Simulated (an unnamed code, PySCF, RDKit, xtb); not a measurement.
# C2H5GaSi: from the formula to a structure, part 2 of 2

Given the formula C2H5GaSi and nothing else, which arrangement of the atoms is the most stable in the gas at 298.15 K, and what are its properties?

xtb, the unnamed code and PySCF; isolated molecules.

### 11 c205b at CCSD(T)/def2-SVP

Contents of input.yaml:

```yaml
crystal:
  periodic: [false, false, false]
  atoms:
    - {symbol: C, position_ang: [0.734435, -0.652570, -0.701694]}
    - {symbol: C, position_ang: [0.007974, -1.439795, 0.345495]}
    - {symbol: Ga, position_ang: [-0.904922, 1.980619, 1.158318]}
    - {symbol: Si, position_ang: [-1.041942, -0.011231, -0.378044]}
    - {symbol: H, position_ang: [0.906034, -1.130683, -1.667665]}
    - {symbol: H, position_ang: [1.584136, -0.046402, -0.379730]}
    - {symbol: H, position_ang: [-0.312319, -2.450929, 0.088197]}
    - {symbol: H, position_ang: [0.366811, -1.364998, 1.374318]}
    - {symbol: H, position_ang: [-1.958703, -0.557660, -1.429432]}
basis:
  gaussian: {orbitals: def2-SVP}
correlation: {method: ccsd_t, frozen_orbitals: {Ga: 9, H: 0, Si: 5, C: 1}}
```

The run is started by

```
$ dft run input.yaml --threads 2 --pin off --max-ram 4350MiB --events-out events.jsonl --progress --plain --runs-dir runs
```

The program printed, cut to the lines that bear on the results:

```text
Warning: RAYON_NUM_THREADS=2 ignored (pool sized by the plan → 2); use --threads N
Functional definition: HF
  name "HF"
[...]
1038 factors; integrals over basis functions are off by at most 1.2e-3 eV
[...]
mean field -62324.11769520 eV, -2290.3690804945 hartree, gradient 3.9e-6 eV, S^2 0.000000; 1 other end points of the search recorded, 0 dependent functions left out; unrestricted orbitals would lower it
16 core orbitals not correlated: weight in the atoms' cores, before any rotation towards them, 1.000 or more for the frozen orbitals, at most 0.000 for the correlated occupied ones
reference -62324.11769520 eV, -2290.3690804945 hartree; 15, 15 occupied and 72, 72 virtual orbitals, 1038 factors
second order -15.48923375 eV of doubles, -0.00000000 eV of singles
cycle   1  -15.79107295 eV  change   -3.0e-1 eV  update   1.1e-1
[...]
cycle  11  -16.47815483 eV  change   -2.2e-5 eV  update   2.5e-5
perturbative correction -0.61905459 eV, -0.0227498367 hartree
Total energy: -62341.21490463 eV, -2290.9973913520 hartree
```

Wall time 7.2 s (2 threads of Arm Neoverse V2, shared host).

For c205b the log finds that unrestricted Hartree-Fock orbitals lie lower, a sign to watch the closed-shell reference there.

### 12 The ranking

Energies in kcal/mol from c537a; G adds the thermal terms to the CCSD(T)/def2-SVP + MP2/def2-TZVPP - MP2/def2-SVP energy. The columns left of the relaxed level are at the tight-binding geometries.

```csv
label,SMILES,spin,GFN2-xTB,HF/STO-3G,r2SCAN-D4/def2-SVP,PBE0-D3(BJ)/pcseg-1,HF/def2-SVP,MP2/def2-SVP,CCSD(T)/def2-SVP + MP2/def2-TZVPP - MP2/def2-SVP,G,share at equilibrium,T1
c537a,[CH3][SiH][CH][Ga] ‡,singlet,0.0,0.0,0.0,0.0,0.0,0.0,0.0,0.0,87.6 %,0.013
c313a,[CH2][CH][SiH2][Ga] ‡,singlet,-11.2,-11.2,-2.0,-2.5,2.1,3.0,1.8,1.3,9.0 %,0.014
c063a,[SiH3][CH][CH][Ga] ‡,singlet,-15.4,-19.8,5.2,4.1,-2.5,4.5,3.7,1.9,3.4 %,0.012
c205b,[Ga][SiH]1[CH2][CH2]1 ‡,singlet,-11.5,2.9,2.2,-1.1,6.0,4.5,5.3,7.4,< 0.1 %,0.013
```

‡ marks the bonded skeleton alone, with all bonds drawn single: no Lewis structure was assigned that passes a check against the bond lengths.

Lowest found: c537a, `[CH3][SiH][CH][Ga]` ‡, a singlet of point group Cs. Bond lengths: C2–Ga3 2.010 Å, C1–Si4 1.868 Å, C2–Si4 1.712 Å, C1–H5 1.098 Å, C1–H6 1.095 Å, C1–H7 1.098 Å, C2–H8 1.097 Å, Si4–H9 1.492 Å. Some angles: Ga3–C2–Si4 120.0°, C1–Si4–C2 129.9°, Ga3–C2–H8 121.1°, Si4–C2–H8 118.9°, C1–Si4–H9 111.7°, C2–Si4–H9 118.3°, Si4–C1–H5 110.6°, Si4–C1–H6 110.8°, Si4–C1–H7 110.6°, H5–C1–H6 108.7°.

```xyz
9

C    -0.1693    1.0675    0.7441
C    -0.1734   -1.5746   -1.1396
Ga   -0.7209   -2.3675   -2.9035
Si   -0.5394    0.0598   -0.7851
H    -1.0978    1.4464    1.1908
H     0.3581    0.4627    1.4897
H     0.4526    1.9365    0.4921
H     0.3603   -2.1729   -0.3904
H    -1.2644    0.8618   -1.8133
```

‡ marks the bonded skeleton alone, with all bonds drawn single: no Lewis structure was assigned that passes a check against the bond lengths.

### 13 Density, orbitals and dipole (PBE0/def2-TZVPD)

Contents of input.yaml:

```yaml
crystal:
  periodic: [false, false, false]
  atoms:
    - {symbol: C, position_ang: [-0.169278, 1.067536, 0.744084]}
    - {symbol: C, position_ang: [-0.173437, -1.574585, -1.139625]}
    - {symbol: Ga, position_ang: [-0.720877, -2.367469, -2.903458]}
    - {symbol: Si, position_ang: [-0.539384, 0.059836, -0.785148]}
    - {symbol: H, position_ang: [-1.097788, 1.446368, 1.190794]}
    - {symbol: H, position_ang: [0.358057, 0.462688, 1.489657]}
    - {symbol: H, position_ang: [0.452616, 1.936460, 0.492130]}
    - {symbol: H, position_ang: [0.360257, -2.172940, -0.390403]}
    - {symbol: H, position_ang: [-1.264361, 0.861766, -1.813295]}
basis:
  gaussian:
    orbitals: def2-TZVPD
output:
  forces: true
  orbitals: {seedname: orbitals}
hamiltonian:
  xc: pbe0
```

The run is started by

```
$ dft run input.yaml --threads 2 --pin off --max-ram 4350MiB --events-out events.jsonl --progress --plain --runs-dir runs
```

The program printed, cut to the lines that bear on the results:

```text
Warning: RAYON_NUM_THREADS=2 ignored (pool sized by the plan → 2); use --threads N
[... 2 set-up lines as earlier in the session ...]
[...]
1323 factors; their error is unknown
[...]
mean field -62397.93095061 eV, -2293.0816675983 hartree, gradient 6.1e-5 eV, S^2 0.000000; 0 other end points of the search recorded, 0 dependent functions left out
[...]
reference -62397.93099009 eV, -2293.0816690492 hartree; 31, 31 occupied and 185, 185 virtual orbitals, 1323 factors
[...]
Atom 4 at    -1.097788     1.446368     1.190794 Å, force     0.115360    -0.047308    -0.064091 eV/Å
Atom 5 at     0.358057     0.462688     1.489657 Å, force    -0.074200     0.077909    -0.110680 eV/Å
Atom 6 at     0.452616     1.936460     0.492130 Å, force    -0.083437    -0.109774     0.025761 eV/Å
Atom 7 at     0.360257    -2.172940    -0.390403 Å, force    -0.096277     0.098619    -0.139267 eV/Å
Atom 8 at    -1.264361     0.861766    -1.813295 Å, force     0.043067    -0.042677     0.065962 eV/Å
Dipole moment:     0.065299     0.372035     0.407206 e Å
```

Wall time 7.2 s (2 threads of Arm Neoverse V2, shared host); peak memory 0.6 GiB.

### 14 Frequencies after a tight-binding relaxation (GFN2-xTB)

Contents of start.xyz:

```xyz
9
c537a
C     -0.169278     1.067536     0.744084
C     -0.173437    -1.574585    -1.139625
Ga    -0.720877    -2.367469    -2.903458
Si    -0.539384     0.059836    -0.785148
H     -1.097788     1.446368     1.190794
H      0.358057     0.462688     1.489657
H      0.452616     1.936460     0.492130
H      0.360257    -2.172940    -0.390403
H     -1.264361     0.861766    -1.813295
```

The run is started by

```
$ xtb start.xyz --gfn 2 --ohess tight
```

The program printed, cut to the lines that bear on the results:

```text
[...]
         ::                     SUMMARY                     ::
         :::::::::::::::::::::::::::::::::::::::::::::::::::::
         :: total energy              -9.662641238876 Eh    ::
         :: gradient norm              0.000164742508 Eh/a0 ::
         :: HOMO-LUMO gap              2.617048662478 eV    ::
         ::.................................................::
         :: SCC energy                -9.782669035940 Eh    ::
         :: -> isotropic ES            0.021730909593 Eh    ::
         :: -> anisotropic ES          0.005140307742 Eh    ::
         :: -> anisotropic XC         -0.003128796526 Eh    ::
         :: -> dispersion             -0.005908450300 Eh    ::
         :: repulsion energy           0.120027797064 Eh    ::
         :: add. restraining           0.000000000000 Eh    ::
         :: total charge              -0.000000000000 e     ::
         :::::::::::::::::::::::::::::::::::::::::::::::::::::
[...]
          | TOTAL ENERGY               -9.662641238880 Eh   |
          | TOTAL ENTHALPY             -9.597411683835 Eh   |
          | TOTAL FREE ENERGY          -9.638009744499 Eh   |
          | GRADIENT NORM               0.000164817914 Eh/α |
[...]
```

### 15 Electronic excitations (TD-PBE0/def2-SVPD)

An in-house driver calls PySCF's response routines at TD-PBE0/def2-SVPD; it has no typed input.

The program printed:

```text
coarse grid: 36552 points
cycle   1  E = -2292.5431451978  dE = -3.697e-01  |g| = 6.684e-01  |ddm| = 3.454e+00
cycle   2  E = -2292.2988544005  dE =  2.443e-01  |g| = 1.063e+00  |ddm| = 1.966e+00
cycle   3  E = -2292.6426368113  dE = -3.438e-01  |g| = 1.827e-01  |ddm| = 1.403e+00
cycle   4  E = -2292.6527300834  dE = -1.009e-02  |g| = 4.432e-02  |ddm| = 2.451e-01
cycle   5  E = -2292.6531066063  dE = -3.765e-04  |g| = 8.569e-03  |ddm| = 5.705e-02
cycle   6  E = -2292.6531314731  dE = -2.487e-05  |g| = 2.572e-03  |ddm| = 1.527e-02
cycle   7  E = -2292.6531334597  dE = -1.987e-06  |g| = 6.929e-04  |ddm| = 4.178e-03
final grid: 74496 points
cycle   8  E = -2292.6531301469  dE =  1.271e-07  |g| = 1.018e-03  |ddm| = 3.132e-03
cycle   9  E = -2292.6531295031  dE =  6.438e-07  |g| = 1.792e-03  |ddm| = 2.790e-03
cycle  10  E = -2292.6531303999  dE = -8.968e-07  |g| = 2.294e-04  |ddm| = 1.948e-03
cycle  11  E = -2292.6531304141  dE = -1.422e-08  |g| = 1.012e-05  |ddm| = 2.569e-04
cycle  12  E = -2292.6531304142  dE = -3.274e-11  |g| = 4.029e-06  |ddm| = 2.087e-05
converged SCF energy = -2292.6531304142

Static polarisability (au): isotropic 100.130, principal 74.982 83.307 142.102

Singlet excitations
state   eV       nm        f      main configurations
  1   3.0811    402.4   0.01745   H->L 0.99
  2   3.4058    364.0   0.05523   H->L+1 0.98
  3   4.0605    305.3   0.00009   H-1->L+1 0.99
  4   4.3665    283.9   0.05979   H->L+2 0.98
  5   4.3739    283.5   0.16073   H-1->L 0.89
  6   5.1002    243.1   0.22910   H->L+3 0.91
  7   5.5586    223.0   0.16478   H-1->L+2 0.70, H->L+4 0.10
  8   5.6677    218.8   0.10145   H-1->L+3 0.98

Triplet excitations (Tamm-Dancoff, eV): 2.2921 2.3745 2.8604
```

The roots found:

```
excited state  energy (eV)  strength
            1        3.081    0.0175
            2        3.406    0.0552
            3        4.061    0.0001
            4        4.367    0.0598
            5        4.374    0.1607
            6        5.100    0.2291
            7        5.559    0.1648
            8        5.668    0.1014
```

### 16 NMR shieldings (GIAO PBE0/pcSseg-1)

An in-house driver calls PySCF's response routines at GIAO PBE0/pcSseg-1; it has no typed input.

The program printed:

```text
coarse grid: 36552 points
cycle   1  E = -2292.6738933910  dE = -3.944e-01  |g| = 1.030e+00  |ddm| = 2.833e+00
cycle   2  E = -2292.4107314766  dE =  2.632e-01  |g| = 1.356e+00  |ddm| = 1.726e+00
cycle   3  E = -2292.7909617386  dE = -3.802e-01  |g| = 2.995e-01  |ddm| = 1.407e+00
cycle   4  E = -2292.8178232958  dE = -2.686e-02  |g| = 7.679e-02  |ddm| = 3.289e-01
cycle   5  E = -2292.8187597348  dE = -9.364e-04  |g| = 1.155e-02  |ddm| = 7.079e-02
cycle   6  E = -2292.8187892027  dE = -2.947e-05  |g| = 3.530e-03  |ddm| = 1.743e-02
cycle   7  E = -2292.8187925997  dE = -3.397e-06  |g| = 8.782e-04  |ddm| = 4.607e-03
final grid: 74496 points
cycle   8  E = -2292.8187933484  dE =  1.200e-07  |g| = 1.154e-03  |ddm| = 1.881e-03
cycle   9  E = -2292.8187927958  dE =  5.526e-07  |g| = 1.829e-03  |ddm| = 2.460e-03
cycle  10  E = -2292.8187936596  dE = -8.638e-07  |g| = 3.047e-04  |ddm| = 1.693e-03
cycle  11  E = -2292.8187936887  dE = -2.914e-08  |g| = 2.238e-05  |ddm| = 3.210e-04
cycle  12  E = -2292.8187936888  dE = -1.000e-10  |g| = 5.823e-06  |ddm| = 2.503e-05
converged SCF energy = -2292.8187936888

GIAO shielding tensors (ppm)
atom      isotropic    diamagn.    paramagn.     s11        s22        s33       span
  0 C      183.837     255.592     -71.755    176.063    184.072    191.377     15.314
  1 C       12.258     264.185    -251.927   -154.676     58.205    133.244    287.920
  2 Ga    1100.315    2635.011   -1534.696    265.582    539.867   2495.494   2229.912
  3 Si     221.396     883.662    -662.266    -30.753    318.286    376.655    407.407
  4 H       30.657      30.059       0.598     26.393     27.919     37.660     11.267
  5 H       30.553      31.916      -1.363     26.276     28.754     36.631     10.355
  6 H       30.655      30.416       0.239     26.386     27.922     37.656     11.270
  7 H       23.467      32.662      -9.194     15.704     26.726     27.971     12.267
  8 H       25.606      29.211      -3.605     22.955     24.694     29.170      6.215
```

Isotropic shieldings (absolute, not shifts):

```
atoms  shielding (ppm)
   C1            183.8
   C2             12.3
  Ga3           1100.3
  Si4            221.4
   H5            30.66
   H6            30.55
   H7            30.65
   H8            23.47
   H9            25.61
```

### 17 The cation at the same geometry (PBE0/def2-TZVPD)

input.yaml, as its differences from that of step 13:

```diff
@@ -1 +1,4 @@
+basis:
+  gaussian:
+    orbitals: def2-TZVPD
 crystal:
@@ -12,8 +15,6 @@
     - {symbol: H, position_ang: [-1.264361, 0.861766, -1.813295]}
-basis:
-  gaussian:
-    orbitals: def2-TZVPD
-output:
-  forces: true
-  orbitals: {seedname: orbitals}
+total_charge: 1
+magnetization:
+  spin_polarized: true
+  initial_magnetization: 1
 hamiltonian:
```

The run is started by

```
$ dft run input.yaml --threads 2 --pin off --max-ram 4350MiB --events-out events.jsonl --progress --plain --runs-dir runs
```

The program printed, cut to the lines that bear on the results:

```text
Warning: RAYON_NUM_THREADS=2 ignored (pool sized by the plan → 2); use --threads N
[... 2 set-up lines as earlier in the session ...]
[...]
1323 factors; their error is unknown
[...]
mean field -62390.48764768 eV, -2292.8081312606 hartree, gradient 1.4e-5 eV, S^2 0.760473; 2 other end points of the search recorded, 0 dependent functions left out
reference -62390.48768180 eV, -2292.8081325145 hartree; 31, 30 occupied and 185, 186 virtual orbitals, 1323 factors
Total energy: -62390.48768180 eV, -2292.8081325145 hartree
```

Run time: 14 s. Hardware: 2 threads of Arm Neoverse V2, shared host; peak memory 0.76 GiB.

Difference from the parent: 7.44 eV.

### 18 The anion at the same geometry (PBE0/def2-TZVPD)

input.yaml, as its differences from that of step 17:

```diff
@@ -1,4 +1 @@
-basis:
-  gaussian:
-    orbitals: def2-TZVPD
 crystal:
@@ -15,7 +12,7 @@
     - {symbol: H, position_ang: [-1.264361, 0.861766, -1.813295]}
-total_charge: 1
-magnetization:
-  spin_polarized: true
-  initial_magnetization: 1
-hamiltonian:
-  xc: pbe0
+basis:
+  gaussian: {orbitals: def2-TZVPD}
+total_charge: -1
+magnetization: {spin_polarized: true, initial_magnetization: 1}
+hamiltonian: {xc: {name: PBE0}}
+scf: {lower_state_search: "off"}
```

The run is started by

```
$ dft run input.yaml --threads 2 --pin off --max-ram 4350MiB --events-out events.jsonl --progress --plain --runs-dir runs
```

The program printed, cut to the lines that bear on the results:

```text
Warning: RAYON_NUM_THREADS=2 ignored (pool sized by the plan → 2); use --threads N
[... 2 set-up lines as earlier in the session ...]
[...]
1323 factors; their error is unknown
[...]
mean field -62397.87407314 eV, -2293.0795773899 hartree, gradient 2.1e-6 eV, S^2 0.774569; 0 other end points of the search recorded, 0 dependent functions left out
reference -62397.87411439 eV, -2293.0795789056 hartree; 32, 31 occupied and 184, 185 virtual orbitals, 1323 factors
Total energy: -62397.87411439 eV, -2293.0795789056 hartree
Checks for a lower state left out: stability, starts, cluster_reference, orbital_swaps, neighbouring_geometries, increment
```

Run time: 14 s. Hardware: 2 threads of Arm Neoverse V2, shared host; peak memory 0.77 GiB.

Parent less the species with the added electron: -0.06 eV. The extra electron isn't bound at this geometry, so the number measures the basis, not the molecule.

### 19 The triplet at the same geometry (PBE0/def2-TZVPD)

input.yaml, as its differences from that of step 18:

```diff
@@ -1 +1,3 @@
+basis:
+  gaussian: {orbitals: def2-TZVPD}
 crystal:
@@ -12,7 +14,3 @@
     - {symbol: H, position_ang: [-1.264361, 0.861766, -1.813295]}
-basis:
-  gaussian: {orbitals: def2-TZVPD}
-total_charge: -1
-magnetization: {spin_polarized: true, initial_magnetization: 1}
-hamiltonian: {xc: {name: PBE0}}
-scf: {lower_state_search: "off"}
+magnetization: {spin_polarized: true, initial_magnetization: 2}
+hamiltonian: {xc: pbe0}
```

The run is started by

```
$ dft run input.yaml --threads 2 --pin off --max-ram 4350MiB --events-out events.jsonl --progress --plain --runs-dir runs
```

The program printed, cut to the lines that bear on the results:

```text
Warning: RAYON_NUM_THREADS=2 ignored (pool sized by the plan → 2); use --threads N
[... 2 set-up lines as earlier in the session ...]
[...]
1323 factors; their error is unknown
[...]
mean field -62395.63758364 eV, -2292.9973879164 hartree, gradient 9.9e-6 eV, S^2 2.007294; 3 other end points of the search recorded, 0 dependent functions left out
reference -62395.63762808 eV, -2292.9973895498 hartree; 32, 30 occupied and 184, 186 virtual orbitals, 1323 factors
Total energy: -62395.63762808 eV, -2292.9973895498 hartree
```

It took 35 s on 2 threads of Arm Neoverse V2, shared host; peak memory 1.1 GiB.

It lies 2.29 eV above the singlet.

### 20 Results

The summary covers parts 1 to 2.

| quantity | value |
| --- | --- |
| lowest structure found | [CH3][SiH][CH][Ga] ‡, singlet, Cs |
| next finalist | [CH2][CH][SiH2][Ga] ‡, singlet, 1.3 kcal/mol higher in G |
| share at equilibrium, among the finalists | 87.6 % |
| funnel | 45 starts, 27 minima at GFN2-xTB, 12 screening runs, 6 relaxed, 4 ranked |
| harmonic wavenumbers, lowest and highest (PBE0-D3(BJ)/pcseg-1) | 77 and 3183 cm⁻¹ |
| rotational constants, same geometry | 0.8854, 0.03815, 0.03683 cm⁻¹ |
| dipole moment (PBE0/def2-TZVPD) | 2.67 D |
| HOMO energy (PBE0/def2-TZVPD) | -5.64 eV |
| LUMO energy (PBE0/def2-TZVPD) | -1.40 eV |
| HOMO–LUMO gap (PBE0/def2-TZVPD) | 4.24 eV |
| lowest excitation (TD-PBE0/def2-SVPD) | 3.08 eV (f = 0.017) |
| lowest triplet excitation, same level, Tamm-Dancoff | 2.29 eV |
| vertical ionisation energy | 7.44 eV |
| vertical electron affinity | -0.06 eV (unbound: the value depends on the basis) |
| vertical triplet less singlet | +2.29 eV |

What this shows: `[CH3][SiH][CH][Ga]` ‡ comes out lowest. Its margin of 1.3 kcal/mol is inside the likely error of CCSD(T)/def2-SVP + MP2/def2-TZVPP - MP2/def2-SVP with harmonic terms (about 1.5 kcal/mol), so the order of the first two is not settled. MP2/def2-SVP already puts its bonding pattern lowest among the structures in one piece; GFN2-xTB and HF/def2-SVP favour the singlet [SiH3][CH][CH][Ga] ‡; HF/STO-3G favours the singlet [SiH3]C#[C][GaH2] (c027a, not a finalist); r2SCAN-D4/def2-SVP and PBE0-D3(BJ)/pcseg-1 favour the singlet [CH2][CH][SiH2][Ga] ‡. The search is not exhaustive (a finite list of starts, one conformer a finalist), so a lower isomer can't be ruled out. Patterns outside the rules of the enumeration were met only by chance.

‡ marks the bonded skeleton alone, with all bonds drawn single: no Lewis structure was assigned that passes a check against the bond lengths.
